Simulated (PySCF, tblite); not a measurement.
**C₄H₈BF₃Si₂: geometry, infrared bands and NMR shifts**

Aim: predict the infrared bands and NMR shifts of C₄H₈BF₃Si₂ (`C[SiH2][C@H](F)C#C[SiH2]B(F)F`).

Computed with tblite 0.8.0 and PySCF 2.14.0, with density-fitted response routines of our own, on a single molecule in the gas phase. Atoms are numbered from 0 throughout.

## 1. The starting structure

18 atoms, charge 0, multiplicity 1; geometry from: force field or distance geometry start.

Bonds of the start (Å): C0–Si1 1.87, Si1–C2 1.87, C2–F3 1.38, C2–C4 1.45, C4–C5 1.20, C5–Si6 1.82, Si6–B7 1.95, B7–F8 1.44, B7–F9 1.43, C0–H10 1.11, C0–H11 1.10, C0–H12 1.11, Si1–H13 1.46, Si1–H14 1.48, C2–H15 1.11, Si6–H16 1.47, Si6–H17 1.46.

## 2. Optimising the geometry with GFN2-xTB

What the job is given:

```
{"job": {"kind": "relax", "xc": "GFN2-xTB", "basis": "xTB"}, "charge": 0, "multiplicity": 1}
C     -1.963700     1.317100     0.854900
Si    -2.384600    -0.432800     0.361900
C     -1.499100    -0.878200    -1.219400
F     -1.821500    -2.165500    -1.584900
C     -0.062700    -0.754900    -1.033100
C      1.123400    -0.646800    -0.885500
Si     2.917000    -0.470500    -0.633200
B      3.241500     0.654700     0.923500
F      2.126100     1.191600     1.660700
F      4.583800     0.940200     1.336700
H     -2.510800     1.576500     1.790500
H     -0.882600     1.412900     1.018700
H     -2.293800     2.010200     0.056000
H     -3.827900    -0.566400     0.180500
H     -1.945100    -1.342300     1.439400
H     -1.841700    -0.182200    -2.012700
H      3.511300    -1.796400    -0.401300
H      3.521600     0.138900    -1.817600
```

On the command line:

```console
$ OMP_NUM_THREADS=1 python probes_run.py task.json out
```

One launch serves the whole session: the jobs run in the order shown.

The program printed:

```text
step      E/eV     max force
  0    -857.62589    3.367
  1    -858.02617    2.053
  2    -857.96617    6.365
  3    -858.21603    1.494
  4    -858.25701    0.671
  5    -858.30054    0.415
  6    -858.31483    0.357
  7    -858.32254    0.248
  8    -858.32900    0.149
  9    -858.33252    0.230
 10    -858.33570    0.213
 11    -858.33793    0.117
 12    -858.33942    0.110
 13    -858.34047    0.089
 14    -858.34127    0.090
 15    -858.34173    0.054
 16    -858.34191    0.027
 17    -858.34200    0.022
 18    -858.34211    0.029
 19    -858.34224    0.037
 20    -858.34236    0.031
 21    -858.34244    0.024
 22    -858.34250    0.021
 23    -858.34255    0.018
 24    -858.34259    0.016
 25    -858.34262    0.012
 26    -858.34264    0.013
 27    -858.34267    0.014
 28    -858.34270    0.018
 29    -858.34274    0.020
 30    -858.34278    0.020
 31    -858.34284    0.025
 32    -858.34290    0.026
 33    -858.34296    0.017
 34    -858.34301    0.016
 35    -858.34305    0.015
 36    -858.34311    0.021
 37    -858.34319    0.029
 38    -858.34329    0.028
 39    -858.34338    0.021
 40    -858.34347    0.023
 41    -858.34355    0.023
 42    -858.34363    0.028
 43    -858.34369    0.022
 44    -858.34374    0.017
 45    -858.34379    0.018
 46    -858.34385    0.022
 47    -858.34393    0.026
 48    -858.34400    0.025
 49    -858.34406    0.020
 50    -858.34412    0.017
 51    -858.34420    0.026
 52    -858.34429    0.027
 53    -858.34437    0.026
 54    -858.34443    0.018
 55    -858.34450    0.023
 56    -858.34458    0.033
 57    -858.34469    0.031
 58    -858.34478    0.024
 59    -858.34485    0.016
 60    -858.34490    0.026
 61    -858.34498    0.038
 62    -858.34509    0.042
 63    -858.34523    0.034
 64    -858.34536    0.024
 65    -858.34547    0.026
 66    -858.34559    0.034
 67    -858.34578    0.045
 68    -858.34601    0.042
 69    -858.34622    0.039
 70    -858.34641    0.042
 71    -858.34657    0.034
 72    -858.34671    0.052
 73    -858.34685    0.027
 74    -858.34694    0.014
 75    -858.34696    0.015
 76    -858.34700    0.015
 77    -858.34703    0.013
 78    -858.34705    0.010
```

Step by step: (not every step is listed) (the energy doesn't fall at every step)

```
step  energy from step 0 (eV)  largest force (eV/Å)
   0                   0.0000                3.3665
   1                  -0.4003                2.0532
   2                  -0.3403                6.3653
   3                  -0.5901                1.4943
   4                  -0.6311                0.6713
   5                  -0.6746                0.4153
   6                  -0.6889                0.3572
   7                  -0.6966                0.2476
   8                  -0.7031                0.1493
  14                  -0.7154                0.0898
  20                  -0.7165                0.0313
  26                  -0.7167                0.0126
  32                  -0.7170                0.0258
  38                  -0.7174                0.0281
  44                  -0.7178                0.0166
  50                  -0.7182                0.0175
  56                  -0.7187                0.0330
  62                  -0.7192                0.0419
  68                  -0.7201                0.0419
  73                  -0.7210                0.0267
  74                  -0.7210                0.0137
  75                  -0.7211                0.0149
  76                  -0.7211                0.0151
  77                  -0.7211                0.0131
  78                  -0.7212                0.0099
```

Close pairs (by a distance rule), those that changed most:

```
  bond  before (Å)  after (Å)  change (Å)
 B7–F8       1.441      1.324      -0.117
 B7–F9       1.433      1.321      -0.112
Si1–C2       1.866      1.942      +0.076
Si6–B7       1.948      1.988      +0.040
C0–H10       1.114      1.085      -0.029
C0–Si1       1.866      1.893      +0.027
C5–Si6       1.820      1.846      +0.026
C0–H12       1.108      1.087      -0.021
```

The next job starts from the end point, and lists it.

## 3. Harmonic vibrations with GFN2-xTB

What the job is given:

```
{"job": {"kind": "ir", "xc": "GFN2-xTB", "basis": "xTB"}, "charge": 0, "multiplicity": 1}
C     -1.823436     1.289743     0.931505
Si    -2.390843    -0.442462     0.419480
C     -1.508509    -0.880250    -1.253992
F     -1.878358    -2.176444    -1.613740
C     -0.078780    -0.777030    -1.123431
C      1.115588    -0.699434    -0.961751
Si     2.917814    -0.481074    -0.627447
B      3.095197     0.758402     0.916923
F      2.077887     1.406160     1.462094
F      4.232523     1.039598     1.527395
H     -2.303391     1.590558     1.857366
H     -0.748725     1.324753     1.090960
H     -2.069098     2.035285     0.179637
H     -3.829896    -0.502507     0.139939
H     -1.997971    -1.465886     1.389600
H     -1.850568    -0.240839    -2.077634
H      3.484268    -1.813280    -0.369636
H      3.547539     0.041024    -1.852216
```

The program printed:

```text
mode    cm-1     km/mol
  1       7.8      0.77
  2      16.9      0.77
  3      32.5      1.29
  4      50.6      0.20
  5      78.4      0.37
  6     103.5      1.08
  7     134.8      1.10
  8     144.9      0.94
  9     195.6      4.80
 10     197.6      2.16
 11     253.4     11.36
 12     264.1     22.31
 13     287.9     25.08
 14     364.2     34.31
 15     370.0     19.51
 16     443.6     21.61
 17     475.7     48.09
 18     490.8     29.65
 19     532.4      1.50
 20     572.1      9.64
 21     589.5     11.97
 22     640.4      5.41
 23     657.8    119.26
 24     680.9    131.91
 25     717.0    336.46
 26     758.7     68.14
 27     777.0    181.88
 28     794.0    248.75
 29     824.7     74.07
 30     840.9    193.26
 31     967.2     78.57
 32    1098.8     29.34
 33    1125.2     16.45
 34    1206.8    250.48
 35    1226.1    256.16
 36    1251.8      8.73
 37    1372.8     15.11
 38    1472.4      0.77
 39    1479.3      0.90
 40    2189.8    390.16
 41    2215.6    279.99
 42    2240.4    360.48
 43    2269.6    230.19
 44    2290.8    181.00
 45    2886.3     37.14
 46    3031.3     18.54
 47    3037.3     12.47
 48    3052.6     18.89
```

The strongest bands and the atoms that carry them (share of the mass-weighted mode):

```csv
cm⁻¹,km/mol,atoms
717,336.5,"Si6 22 %, C2 18 %, H16 14 %, H17 14 %"
794,248.8,"H17 47 %, H16 46 %"
1207,250.5,"B7 70 %, F8 25 %"
1226,256.2,"B7 69 %, F9 26 %"
2190,390.2,H17 89 %
2216,280.0,H16 89 %
2240,360.5,H13 95 %
2270,230.2,H14 94 %
```

## 4. Nuclear shieldings: PBE0/pcSseg-1

Same as in step 3 but for these lines:

```diff
@@ -1,2 +1,2 @@
-{"job": {"kind": "ir", "xc": "GFN2-xTB", "basis": "xTB"}, "charge": 0, "multiplicity": 1}
+{"job": {"kind": "nmr", "xc": "PBE0", "basis": "pcSseg-1"}, "charge": 0, "multiplicity": 1}
 C     -1.823436     1.289743     0.931505
```

Method: GIAO PBE0/pcSseg-1 NMR shielding, non-relativistic, gas phase.

The program printed:

```text
coarse grid: 16896 points
cycle   1  E = -1059.6339914046  dE =  9.523e-01  |g| = 8.377e-01  |ddm| = 4.033e+00
cycle   2  E = -1059.5233049283  dE =  1.107e-01  |g| = 1.196e+00  |ddm| = 1.525e+00
cycle   3  E = -1059.7596769039  dE = -2.364e-01  |g| = 1.077e-01  |ddm| = 8.744e-01
cycle   4  E = -1059.7608702467  dE = -1.193e-03  |g| = 8.017e-02  |ddm| = 1.399e-01
cycle   5  E = -1059.7623620605  dE = -1.492e-03  |g| = 2.340e-02  |ddm| = 6.888e-02
cycle   6  E = -1059.7624832192  dE = -1.212e-04  |g| = 4.118e-03  |ddm| = 2.201e-02
cycle   7  E = -1059.7624874895  dE = -4.270e-06  |g| = 1.193e-03  |ddm| = 5.606e-03
final grid: 157680 points
cycle   8  E = -1059.8361695665  dE = -6.180e-05  |g| = 8.283e-03  |ddm| = 4.229e-02
cycle   9  E = -1059.8361596732  dE =  9.893e-06  |g| = 1.117e-02  |ddm| = 1.566e-02
cycle  10  E = -1059.8361835894  dE = -2.392e-05  |g| = 1.159e-03  |ddm| = 8.859e-03
cycle  11  E = -1059.8361837708  dE = -1.814e-07  |g| = 5.328e-04  |ddm| = 1.208e-03
cycle  12  E = -1059.8361838259  dE = -5.509e-08  |g| = 2.403e-04  |ddm| = 5.123e-04
cycle  13  E = -1059.8361838396  dE = -1.364e-08  |g| = 3.875e-05  |ddm| = 2.011e-04
cycle  14  E = -1059.8361838399  dE = -3.265e-10  |g| = 1.022e-05  |ddm| = 4.417e-05
converged SCF energy = -1059.8361838399

GIAO shielding tensors (ppm)
atom      isotropic    diamagn.    paramagn.     s11        s22        s33       span
  0 C      195.482     255.617     -60.135    191.922    194.472    200.053      8.132
  1 Si     386.138     879.932    -493.794    357.819    379.519    421.076     63.257
  2 C      106.390     247.192    -140.802     60.756     89.342    169.071    108.315
  3 F      421.883     470.121     -48.238    358.251    424.681    482.717    124.466
  4 C       71.349     271.498    -200.149    -36.950    -25.632    276.631    313.581
  5 C       93.123     264.772    -171.649     15.105     40.864    223.401    208.295
  6 Si     459.206     883.693    -424.488    440.946    444.771    491.900     50.954
  7 B       70.463     197.405    -126.942     43.881     83.311     84.197     40.316
  8 F      194.579     474.566    -279.988    -29.821    261.152    352.405    382.226
  9 F      192.657     464.632    -271.974    -25.283    253.061    350.194    375.478
 10 H       31.570      29.274       2.296     27.006     27.843     39.862     12.856
 11 H       30.949      35.302      -4.352     24.908     28.837     39.103     14.194
 12 H       31.634      31.485       0.149     27.614     28.612     38.677     11.062
 13 H       27.298      28.253      -0.955     23.834     25.387     32.673      8.839
 14 H       27.462      29.620      -2.159     24.762     25.774     31.850      7.088
 15 H       26.233      29.194      -2.961     23.584     26.872     28.243      4.660
 16 H       27.294      28.646      -1.352     23.588     25.823     32.470      8.882
 17 H       27.306      28.486      -1.180     23.398     25.739     32.781      9.384
```

It took 56 s on 1 thread of Arm Neoverse V1, shared host; peak memory 1.1 GiB.

Shifts follow as δ = σ(reference) − σ, with reference shieldings (ppm) from runs at the same level and on the same kind of geometry: ¹H TMS 31.72, ¹³C TMS 186.9, ²⁹Si TMS 349.2, ¹⁹F CFCl3 170.9, ¹¹B BF3·OEt2 100.1. The references are single molecules in the gas phase, so shifts against H2O, NH3, PH3, H3PO4 or CFCl3 are not on the usual liquid scales and can be off by tens of ppm. Atoms listed in one row are averaged.

```csv
atoms,environment,σ (ppm),δ (ppm),δ scaled to CDCl3
C4,alkyne carbon,71.3,115.6,110.9
C5,alkyne carbon,93.1,93.8,89.6
C2,propargylic sp3 CH bonded to F and Si,106.4,80.5,76.7
C0,methyl carbon bonded to Si,195.5,-8.6,-10.3
H15,hydrogen on a propargylic sp3 CH bonded to F and Si,26.23,5.48,5.28
H16,"hydrogen on a silicon bonded to C, B",27.29,4.42,–
H13,hydrogen on a silicon bonded to 2 C,27.30,4.42,–
H17,"hydrogen on a silicon bonded to C, B",27.31,4.41,–
H14,hydrogen on a silicon bonded to 2 C,27.46,4.26,–
"H10, H11, H12",hydrogen on a methyl carbon bonded to Si,31.38,0.33,0.42
Si1,"silicon bonded to 2 C, 2 H",386.1,-37.0,–
Si6,"silicon bonded to C, B, 2 H",459.2,-110.0,–
"F8, F9",fluorine bonded to B,193.6,-22.7,–
F3,fluorine on an sp3 carbon,421.9,-250.9,–
B7,"boron bonded to 2 F, Si",70.5,29.6,–
```

The scaled column applies a straight-line fit of computed shieldings to shifts measured in CDCl3, and one for carbons that bear F (root-mean-square error 0.16 ppm for H, 1.9 ppm for C).

Charges from the same density, by scheme (e):

```csv
atoms,Mulliken,IAO,Hirshfeld,ESP fit
C0,-0.65,-0.72,-0.21,-0.53
Si1,0.65,0.78,0.35,0.49
C2,-0.06,-0.10,-0.01,-0.05
F3,-0.33,-0.32,-0.12,-0.20
C4,0.08,-0.02,-0.04,-0.01
C5,-0.44,-0.35,-0.16,-0.22
Si6,0.39,0.58,0.29,0.15
B7,0.52,0.49,0.24,0.57
"F8, F9",-0.28,-0.30,-0.13,-0.25
```

Mayer bond orders: C0–Si1 0.96, Si1–C2 0.82, C2–F3 0.86, C2–C4 1.04, C4–C5 2.49, C5–Si6 0.98, Si6–B7 0.93, B7–F8 1.10, B7–F9 1.12.

## 5. Results

| quantity | value |
| --- | --- |
| strongest single infrared mode (GFN2-xTB) | 2190 cm⁻¹, 390 km/mol |
| zero-point energy (GFN2-xTB) | 66.8 kcal/mol |
| ¹³C shifts against TMS (PBE0/pcSseg-1) | 115.6, 93.8, 80.5, -8.6 ppm |
| ¹H shifts against TMS (PBE0/pcSseg-1, means over atoms taken as alike) | 5.48, 4.42, 4.42, 4.41, 4.26, 0.33 ppm |
| ²⁹Si shifts against TMS (PBE0/pcSseg-1) | -37.0, -110.0 ppm |
| ¹⁹F shifts against CFCl3 (PBE0/pcSseg-1, means over atoms taken as alike) | -22.7, -250.9 ppm |
| ¹¹B shifts against BF3·OEt2 (PBE0/pcSseg-1) | 29.6 ppm |

What this shows: Over 78 steps the energy fell by 0.721 eV; of the close pairs, B7–F8 changed most, 1.441 to 1.324 Å. All 48 modes are real, so the xTB geometry is a minimum. The strongest single mode, at 2190 cm⁻¹, moves mainly H17. GFN2-xTB is a fitted tight-binding method: band positions and strengths are rough. Its intensities can rank the bands wrongly. H15 (hydrogen on a propargylic sp3 CH bonded to F and Si) lies farthest downfield among hydrogen, at 5.48 ppm; its carbon carries F, hence the downfield position. At PBE0/pcSseg-1: Shielding is most anisotropic at F8, F9 (span 379 ppm, paramagnetic term -276 ppm).
